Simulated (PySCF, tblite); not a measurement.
# C₃H₁₅B₂NSi₂: geometry, infrared bands and NMR shifts

What infrared bands and NMR shifts should C₃H₁₅B₂NSi₂ (`BCB(N[SiH3])[SiH](C)C`) show?

The runs use tblite 0.8.0 and PySCF 2.14.0, with density-fitted response routines of our own; the level of theory stands in each step. All values are computed, except where a source is named. Atoms are numbered from 0 throughout.

### 1 The molecule as given

23 atoms, charge 0, multiplicity 1; geometry from: force field or distance geometry start.

Bonds of the start (Å): B0–C1 1.60, C1–B2 1.59, B2–N3 1.54, N3–Si4 1.81, B2–Si5 1.91, Si5–C6 1.88, Si5–C7 1.86, B0–H8 1.19, B0–H9 1.20, C1–H10 1.11, C1–H11 1.11, N3–H12 1.04, Si4–H13 1.47, Si4–H14 1.48, Si4–H15 1.45, Si5–H16 1.48, C6–H17 1.10, C6–H18 1.11, C6–H19 1.11, C7–H20 1.10, C7–H21 1.10, C7–H22 1.12.

### 2 Geometry optimisation with GFN2-xTB

What the job is given:

```
{"job": {"kind": "relax", "xc": "GFN2-xTB", "basis": "xTB"}, "charge": 0, "multiplicity": 1}
B     -0.207900     2.420000     0.622700
C     -1.263900     1.450900    -0.093400
B     -0.544900     0.227900    -0.802200
N     -1.523100    -0.701300    -1.550300
Si    -2.016800    -1.917400    -0.298200
Si     1.116500    -0.546400    -0.252700
C      2.550800     0.554000    -0.760900
C      1.197400    -0.998900     1.551800
H      0.325700     3.183700    -0.114900
H     -0.595800     2.890000     1.656800
H     -1.987400     1.098400     0.667600
H     -1.803100     2.007600    -0.883500
H     -2.350300    -0.128300    -1.820800
H     -3.451800    -2.156600    -0.515100
H     -1.756600    -1.312500     1.024800
H     -1.206700    -3.115200    -0.446700
H      1.309200    -1.808900    -0.997200
H      2.795800     1.304600     0.002600
H      3.399300    -0.132000    -0.964400
H      2.300400     1.118400    -1.680900
H      2.259000    -1.152900     1.810700
H      0.719800    -0.252300     2.201500
H      0.729600    -2.006000     1.652800
```

Command:

```bash
$ OMP_NUM_THREADS=1 python probes_run.py task.json out
```

The driver reads the jobs from task.json and runs them one after another.

Output:

```text
step      E/eV     max force
  0    -622.34135    3.024
  1    -622.75127    2.028
  2    -623.01662    1.739
  3    -623.11021    0.910
  4    -623.22982    0.494
  5    -623.25589    0.455
  6    -623.30307    0.412
  7    -623.33209    0.428
  8    -623.35883    0.412
  9    -623.38185    0.405
 10    -623.40450    0.353
 11    -623.42522    0.387
 12    -623.44290    0.288
 13    -623.45792    0.260
 14    -623.47496    0.300
 15    -623.49785    0.368
 16    -623.52651    0.394
 17    -623.55564    0.441
 18    -623.58407    0.375
 19    -623.61062    0.402
 20    -623.63608    0.407
 21    -623.67012    0.374
 22    -623.71255    0.508
 23    -623.75450    0.533
 24    -623.78652    0.374
 25    -623.80766    0.346
 26    -623.82510    0.331
 27    -623.84082    0.490
 28    -623.86165    0.484
 29    -623.87721    0.317
 30    -623.89993    0.240
 31    -623.90875    0.258
 32    -623.92232    0.274
 33    -623.93044    0.218
 34    -623.93999    0.235
 35    -623.95064    0.295
 36    -623.96228    0.313
 37    -623.97638    0.280
 38    -623.99098    0.254
 39    -624.00215    0.202
 40    -624.00931    0.182
 41    -624.01428    0.144
 42    -624.01830    0.155
 43    -624.02355    0.208
 44    -624.02843    0.177
 45    -624.03231    0.113
 46    -624.03481    0.097
 47    -624.03692    0.135
 48    -624.03910    0.143
 49    -624.04127    0.116
 50    -624.04315    0.097
 51    -624.04460    0.091
 52    -624.04593    0.117
 53    -624.04733    0.109
 54    -624.04862    0.071
 55    -624.04966    0.066
 56    -624.05052    0.077
 57    -624.05130    0.096
 58    -624.05211    0.077
 59    -624.05297    0.066
 60    -624.05387    0.068
 61    -624.05484    0.086
 62    -624.05577    0.086
 63    -624.05653    0.070
 64    -624.05714    0.050
 65    -624.05777    0.060
 66    -624.05852    0.076
 67    -624.05926    0.074
 68    -624.05981    0.059
 69    -624.06017    0.035
 70    -624.06045    0.034
 71    -624.06069    0.037
 72    -624.06087    0.037
 73    -624.06100    0.026
 74    -624.06115    0.030
 75    -624.06136    0.037
 76    -624.06166    0.058
 77    -624.06203    0.058
 78    -624.06233    0.034
 79    -624.06254    0.028
 80    -624.06272    0.031
 81    -624.06297    0.049
 82    -624.06337    0.058
 83    -624.06398    0.053
 84    -624.06475    0.058
 85    -624.06552    0.052
 86    -624.06625    0.068
 87    -624.06702    0.080
 88    -624.06788    0.078
 89    -624.06876    0.065
 90    -624.06957    0.066
 91    -624.07022    0.081
 92    -624.07124    0.119
 93    -624.07251    0.100
 94    -624.07556    0.099
 95    -624.07644    0.082
 96    -624.07803    0.122
 97    -624.08019    0.139
 98    -624.08182    0.094
 99    -624.08343    0.129
100    -624.08495    0.093
101    -624.08616    0.114
102    -624.08792    0.115
103    -624.09197    0.098
104    -624.09335    0.139
105    -624.09718    0.117
106    -624.10026    0.190
107    -624.10481    0.210
108    -624.10510    0.258
109    -624.10962    0.230
110    -624.11384    0.109
111    -624.11565    0.140
112    -624.11815    0.098
113    -624.12334    0.114
114    -624.12655    0.130
115    -624.12874    0.178
116    -624.13190    0.195
117    -624.13487    0.104
118    -624.13767    0.115
119    -624.13936    0.096
120    -624.14153    0.082
121    -624.14393    0.091
122    -624.14609    0.110
123    -624.14776    0.093
124    -624.14919    0.131
125    -624.15113    0.092
126    -624.15305    0.103
127    -624.15466    0.076
128    -624.15566    0.078
129    -624.15766    0.077
130    -624.15930    0.087
131    -624.16184    0.139
132    -624.16434    0.130
133    -624.16676    0.162
134    -624.16884    0.113
135    -624.17060    0.102
136    -624.17212    0.112
137    -624.17422    0.103
138    -624.17611    0.090
139    -624.17759    0.080
140    -624.17863    0.089
141    -624.17940    0.066
142    -624.18006    0.059
143    -624.18070    0.076
144    -624.18137    0.099
145    -624.18268    0.111
146    -624.18417    0.089
147    -624.18562    0.076
148    -624.18683    0.064
149    -624.18798    0.085
150    -624.18914    0.076
151    -624.19017    0.065
152    -624.19096    0.064
153    -624.19164    0.067
154    -624.19219    0.066
155    -624.19271    0.057
156    -624.19324    0.047
157    -624.19374    0.038
158    -624.19412    0.037
159    -624.19436    0.029
160    -624.19456    0.026
161    -624.19473    0.027
162    -624.19487    0.019
163    -624.19499    0.027
164    -624.19511    0.028
165    -624.19523    0.025
166    -624.19535    0.033
167    -624.19549    0.034
168    -624.19567    0.034
169    -624.19591    0.041
170    -624.19620    0.037
171    -624.19653    0.036
172    -624.19685    0.038
173    -624.19714    0.030
174    -624.19738    0.035
175    -624.19760    0.033
176    -624.19782    0.044
177    -624.19812    0.055
178    -624.19846    0.048
179    -624.19890    0.050
180    -624.19939    0.054
181    -624.19992    0.057
182    -624.20018    0.063
183    -624.20057    0.043
184    -624.20074    0.029
185    -624.20095    0.025
186    -624.20108    0.036
187    -624.20130    0.041
188    -624.20142    0.027
189    -624.20149    0.017
190    -624.20153    0.017
191    -624.20157    0.013
192    -624.20160    0.010
```

Along the way: (not every step is listed)

```
step  energy from step 0 (eV)  largest force (eV/Å)
   0                   0.0000                3.0238
   1                  -0.4099                2.0284
   2                  -0.6753                1.7391
   3                  -0.7689                0.9101
   4                  -0.8885                0.4944
   5                  -0.9145                0.4550
   6                  -0.9617                0.4125
   7                  -0.9907                0.4276
   8                  -1.0175                0.4118
  25                  -1.4663                0.3465
  42                  -1.6769                0.1555
  59                  -1.7116                0.0662
  76                  -1.7203                0.0582
  93                  -1.7312                0.0999
 110                  -1.7725                0.1093
 127                  -1.8133                0.0764
 144                  -1.8400                0.0989
 161                  -1.8534                0.0266
 178                  -1.8571                0.0480
 187                  -1.8599                0.0409
 188                  -1.8601                0.0275
 189                  -1.8601                0.0175
 190                  -1.8602                0.0175
 191                  -1.8602                0.0131
 192                  -1.8602                0.0100
```

Distances of close pairs at the start and the end, largest changes first:

```
  bond  before (Å)  after (Å)  change (Å)
 B2–N3       1.543      1.402      -0.141
N3–Si4       1.814      1.743      -0.071
B2–Si5       1.914      1.969      +0.055
Si5–C7       1.862      1.916      +0.054
 B0–C1       1.602      1.556      -0.046
Si5–C6       1.878      1.913      +0.035
C7–H22       1.115      1.086      -0.029
N3–H12       1.042      1.013      -0.029
```

The final coordinates are the input of the step that follows.

### 3 Harmonic vibrations with GFN2-xTB

What the job is given:

```
{"job": {"kind": "ir", "xc": "GFN2-xTB", "basis": "xTB"}, "charge": 0, "multiplicity": 1}
B     -0.845889     2.522090     0.616323
C     -0.836622     1.869482    -0.796007
B     -0.679031     0.294166    -0.516954
N     -1.859969    -0.431217    -0.308542
Si    -2.182082    -2.102267     0.069585
Si     1.100160    -0.544927    -0.430175
C      2.528949     0.688000    -0.742196
C      1.450259    -1.321204     1.285898
H      0.159124     2.790653     1.155601
H     -1.857138     2.707884     1.180882
H     -1.760713     2.053621    -1.346449
H      0.002642     2.209011    -1.401265
H     -2.709451     0.120197    -0.336994
H     -3.485117    -2.396064    -0.536849
H     -2.261915    -2.263569     1.526178
H     -1.124246    -2.924559    -0.506088
H      1.329919    -1.645481    -1.407665
H      2.489942     1.515876    -0.040274
H      3.499978     0.214487    -0.636046
H      2.480412     1.107620    -1.742659
H      2.445513    -1.752556     1.338879
H      1.374157    -0.576209     2.073843
H      0.736367    -2.108050     1.511053
```

Output:

```text
mode    cm-1     km/mol
  1      29.1      0.24
  2      58.6      0.54
  3      81.0      0.64
  4      89.3      0.21
  5     104.4      0.04
  6     119.6      0.14
  7     125.1      0.22
  8     136.6      0.14
  9     160.0      0.91
 10     179.0      0.74
 11     196.9      2.85
 12     209.1      0.64
 13     268.0      2.24
 14     362.8      2.78
 15     416.0     10.63
 16     491.3     17.61
 17     575.9     73.55
 18     596.8     55.06
 19     622.1     41.78
 20     647.0     97.36
 21     670.9     42.27
 22     690.5     67.13
 23     711.4      2.29
 24     733.4     26.99
 25     772.9    179.67
 26     778.6    120.62
 27     791.3     24.57
 28     795.8    235.95
 29     812.7     18.60
 30     816.3      2.68
 31     821.1    479.73
 32     828.8    144.23
 33     845.4    302.38
 34     937.1      6.16
 35     983.5     44.21
 36    1006.4    112.62
 37    1074.5    147.31
 38    1090.5     52.99
 39    1214.2    124.65
 40    1263.7     14.73
 41    1338.9    420.80
 42    1364.7      4.13
 43    1370.9      1.68
 44    1488.5      0.80
 45    1493.9      0.18
 46    1496.3      0.27
 47    1498.4      0.35
 48    1503.8      0.10
 49    2043.2    402.95
 50    2218.5    369.27
 51    2232.8    262.98
 52    2305.3    255.06
 53    2610.8    131.43
 54    2636.4    151.20
 55    2968.4     58.70
 56    2996.1     30.92
 57    3025.5     22.29
 58    3035.6     40.12
 59    3036.8     22.33
 60    3037.7     26.90
 61    3039.0     35.70
 62    3044.1     41.21
 63    3381.8     10.94
```

Which atoms move in the most intense modes:

```
cm⁻¹  km/mol                         atoms
 796   235.9            H14 32 %, H13 31 %
 821   479.7   H9 11 %, H19 11 %, Si4 10 %
 845   302.4  H18 20 %, H20 18 %, Si5 10 %
1339   420.8              B2 45 %, N3 44 %
2043   402.9                      H16 97 %
2218   369.3            H14 76 %, H13 20 %
2233   263.0            H13 77 %, H14 20 %
2305   255.1                      H15 97 %
```

### 4 Shielding tensors: PBE0/pcSseg-1

Settings changed since step 3:

```diff
@@ -1,2 +1,2 @@
-{"job": {"kind": "ir", "xc": "GFN2-xTB", "basis": "xTB"}, "charge": 0, "multiplicity": 1}
+{"job": {"kind": "nmr", "xc": "PBE0", "basis": "pcSseg-1"}, "charge": 0, "multiplicity": 1}
 B     -0.845889     2.522090     0.616323
```

Level: GIAO PBE0/pcSseg-1 NMR shielding, non-relativistic, gas phase.

Output:

```text
coarse grid: 19040 points
cycle   1  E = -806.1131476238  dE =  3.388e-01  |g| = 6.093e-01  |ddm| = 4.137e+00
cycle   2  E = -806.0798694088  dE =  3.328e-02  |g| = 7.161e-01  |ddm| = 1.122e+00
cycle   3  E = -806.2062968174  dE = -1.264e-01  |g| = 7.062e-02  |ddm| = 6.285e-01
cycle   4  E = -806.2071693547  dE = -8.725e-04  |g| = 3.885e-02  |ddm| = 8.470e-02
cycle   5  E = -806.2075071035  dE = -3.377e-04  |g| = 7.016e-03  |ddm| = 3.436e-02
cycle   6  E = -806.2075201555  dE = -1.305e-05  |g| = 1.181e-03  |ddm| = 9.841e-03
cycle   7  E = -806.2075204955  dE = -3.400e-07  |g| = 4.356e-04  |ddm| = 1.558e-03
final grid: 171464 points
cycle   8  E = -806.2468799090  dE = -4.595e-05  |g| = 9.190e-03  |ddm| = 3.221e-02
cycle   9  E = -806.2468700912  dE =  9.818e-06  |g| = 1.131e-02  |ddm| = 1.665e-02
cycle  10  E = -806.2469008825  dE = -3.079e-05  |g| = 9.978e-04  |ddm| = 9.006e-03
cycle  11  E = -806.2469010927  dE = -2.102e-07  |g| = 3.337e-04  |ddm| = 9.656e-04
cycle  12  E = -806.2469011170  dE = -2.432e-08  |g| = 5.796e-05  |ddm| = 3.110e-04
cycle  13  E = -806.2469011179  dE = -9.202e-10  |g| = 1.310e-05  |ddm| = 7.552e-05
converged SCF energy = -806.2469011179

GIAO shielding tensors (ppm)
atom      isotropic    diamagn.    paramagn.     s11        s22        s33       span
  0 B       16.316     194.461    -178.145    -62.369    -23.116    134.434    196.802
  1 C      132.287     257.371    -125.083     59.734    141.977    195.151    135.417
  2 B       45.701     201.654    -155.953     -4.199     27.229    114.073    118.272
  3 N      130.864     323.615    -192.751     23.177    147.665    221.749    198.572
  4 Si     404.986     880.444    -475.458    377.451    382.294    455.214     77.763
  5 Si     405.342     883.072    -477.730    364.462    408.758    442.806     78.344
  6 C      191.291     254.211     -62.920    187.046    190.758    196.071      9.025
  7 C      192.205     255.391     -63.186    185.369    191.687    199.558     14.188
  8 H       23.855      31.633      -7.779     15.504     26.401     29.659     14.155
  9 H       24.046      31.098      -7.052     16.523     26.432     29.184     12.660
 10 H       29.104      32.631      -3.527     26.205     27.749     33.357      7.152
 11 H       28.486      34.218      -5.732     24.684     29.834     30.939      6.255
 12 H       26.976      33.362      -6.386     21.125     27.629     32.175     11.050
 13 H       26.950      28.607      -1.657     23.426     25.277     32.148      8.722
 14 H       26.986      30.005      -3.019     23.776     25.283     31.900      8.124
 15 H       26.865      30.399      -3.534     23.439     27.358     29.799      6.360
 16 H       27.305      31.252      -3.946     23.961     26.312     31.643      7.683
 17 H       31.245      32.965      -1.720     27.420     28.613     37.703     10.283
 18 H       31.469      30.259       1.210     26.679     29.021     38.708     12.029
 19 H       31.418      31.604      -0.187     26.988     28.552     38.712     11.724
 20 H       31.543      30.811       0.732     26.792     28.744     39.094     12.302
 21 H       31.849      33.563      -1.714     27.921     29.612     38.013     10.092
 22 H       31.774      33.167      -1.393     26.151     30.078     39.092     12.942
```

Run time: 52 s. Hardware: 1 thread of Arm Neoverse V2, shared host; peak memory 1.1 GiB.

The references, computed at this level on geometries of the same kind, shield at (ppm): 1H TMS 31.72, 13C TMS 186.9, 29Si TMS 349.2, 15N NH3 267.7, 11B BF3·OEt2 100.1. Their shielding less the atom's gives the shift. The references are single molecules in the gas phase, so shifts against H2O, NH3, PH3, H3PO4 or CFCl3 are not on the usual liquid scales and can be off by tens of ppm. Atoms listed in one row are averaged.

```
                       atoms                               environment  σ (ppm)  δ (ppm)  δ scaled to CDCl3
                          C1                     sp3 CH2 bonded to 2 B    132.3     54.6               51.4
                      C6, C7                methyl carbon bonded to Si    191.7     -4.8               -6.6
                      H8, H9           hydrogen on a boron bonded to C    23.95     7.77                  –
               H13, H14, H15         hydrogen on a silicon bonded to N    26.93     4.78                  –
                         H12    hydrogen on a nitrogen bonded to B, Si    26.98     4.74                  –
                         H16    hydrogen on a silicon bonded to 2 C, B    27.31     4.41                  –
                    H10, H11      hydrogen on an sp3 CH2 bonded to 2 B    28.79     2.92               2.86
H17, H18, H19, H20, H21, H22  hydrogen on a methyl carbon bonded to Si    31.55     0.17               0.26
                          B0                    boron bonded to C, 2 H     16.3     83.8                  –
                          B2                  boron bonded to C, N, Si     45.7     54.4                  –
                          N3               nitrogen bonded to B, Si, H    130.9    136.9                  –
                         Si4                  silicon bonded to N, 3 H    405.0    -55.8                  –
                         Si5               silicon bonded to 2 C, B, H    405.3    -56.2                  –
```

The scaled column applies a straight-line fit of computed shieldings to shifts measured in CDCl3 (root-mean-square error 0.16 ppm for H, 1.9 ppm for C).

Charges from the same density, by scheme (e):

```
 atoms  Mulliken    IAO  Hirshfeld  ESP fit
    B0      0.13   0.06       0.14     0.37
    C1     -0.59  -0.53      -0.21    -0.41
    B2      0.18   0.02       0.10     0.04
    N3     -0.64  -0.62      -0.25    -0.57
   Si4      0.57   0.75       0.38     0.49
   Si5      0.58   0.74       0.29     0.82
C6, C7     -0.62  -0.70      -0.22    -0.67
```

Mayer bond orders: B0–C1 1.04, C1–B2 0.95, B2–N3 1.27, N3–Si4 0.92, B2–Si5 0.92, Si5–C6 0.97, Si5–C7 0.95.

### 5 Outcome

```
                                                               quantity                                   value
                              strongest single infrared mode (GFN2-xTB)                    821 cm⁻¹, 480 km/mol
                                           zero-point energy (GFN2-xTB)                          109.0 kcal/mol
13C shifts against TMS (PBE0/pcSseg-1, means over atoms taken as alike)                          54.6, -4.8 ppm
 1H shifts against TMS (PBE0/pcSseg-1, means over atoms taken as alike)  7.77, 4.78, 4.74, 4.41, 2.92, 0.17 ppm
                            11B shifts against BF3·OEt2 (PBE0/pcSseg-1)                          83.8, 54.4 ppm
                                 15N shifts against NH3 (PBE0/pcSseg-1)                               136.9 ppm
                                29Si shifts against TMS (PBE0/pcSseg-1)                        -55.8, -56.2 ppm
```

**Reading.** Over 192 steps the energy fell by 1.860 eV; of the close pairs, B2–N3 changed most, 1.543 to 1.402 Å. All 63 modes are real, so the xTB geometry is a minimum. The strongest single mode, at 821 cm⁻¹, has its largest shares on H9, H19 and Si4 (the list is cut at 3 atoms). GFN2-xTB is a fitted tight-binding method: band positions and strengths are rough. Its intensities can rank the bands wrongly.
